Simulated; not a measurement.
Wanted: the native input for a run.

```
Task                : relaxation of cell and atoms
Functional          : PBE
Dispersion          : D4
Potentials or basis : built-in PAW
Cutoff              : 420 eV (not typed: the program's choice for these potentials)
k mesh              : 8 × 8 × 8
Occupations         : fermi-dirac, width 0.05 eV
Spin                : no spin polarisation
```

Crystal: WAu.

```xyz
2
Lattice="0.0000 2.7480 2.7480 2.7480 0.0000 2.7480 2.7480 2.7480 0.0000" Properties=species:S:1:pos:R:3 pbc="T T T"
W     0.0000    0.0000    0.0000
Au    4.1220    4.1220    4.1220
```

The cell was built by a generator and needn't be a form met in nature.

The input as run:

input.yaml

```yaml
crystal:
  lattice:
    - [0.0, 2.74797926, 2.74797926]
    - [2.74797926, 0.0, 2.74797926]
    - [2.74797926, 2.74797926, 0.0]
  atoms:
    - { symbol: W, position: [0.0, 0.0, 0.0] }
    - { symbol: Au, position: [0.75, 0.75, 0.75] }
hamiltonian:
  xc: pbe
  pseudopotentials: { kind: paw }
  dispersion: d4
kpoints:
  mp_grid: { grid: [8, 8, 8] }
scf:
  occupations: { method: fermi_dirac, width: 0.05 }
output:
  forces: true
  stress: true
  eigenvalues: true
relax:
  f_tol: 0.01
  max_steps: 40
  cell: { stress_tol: 0.05 }
```

Potentials or basis: built-in PAW.

Command:

```bash
$ dft run input.yaml --threads 2 --pin off --max-ram 5632MiB --backend cpu --events-out ev --progress --plain --runs-dir out
```

Results of the run:

```json
{"Relaxed volume": "23.96 Å³/atom", "Relaxed cell": "a = 4.077 Å, b = 4.077 Å, c = 4.077 Å, α = 60.00°, β = 60.00°, γ = 60.00°", "Space group after relaxing (to 0.05 Å)": "F-43m (No. 216)", "Energy gained by relaxing": "245.4 meV/atom", "Ionic steps": "4", "Pressure after relaxing": "0.0 GPa", "Band gap on the k mesh": "none (metal or under the smearing width)"}
```

Caveat: the volume moved by over 15 %; the plane-wave basis is chosen anew once the cell has moved, so the energies of steps on either side of that aren't comparable; pairwise dispersion overbinds metals, which lowers pressure and volume.

It took 7.1 s on 2 threads of Arm Neoverse V1, with other jobs on the host, peak memory 0.35 GiB.
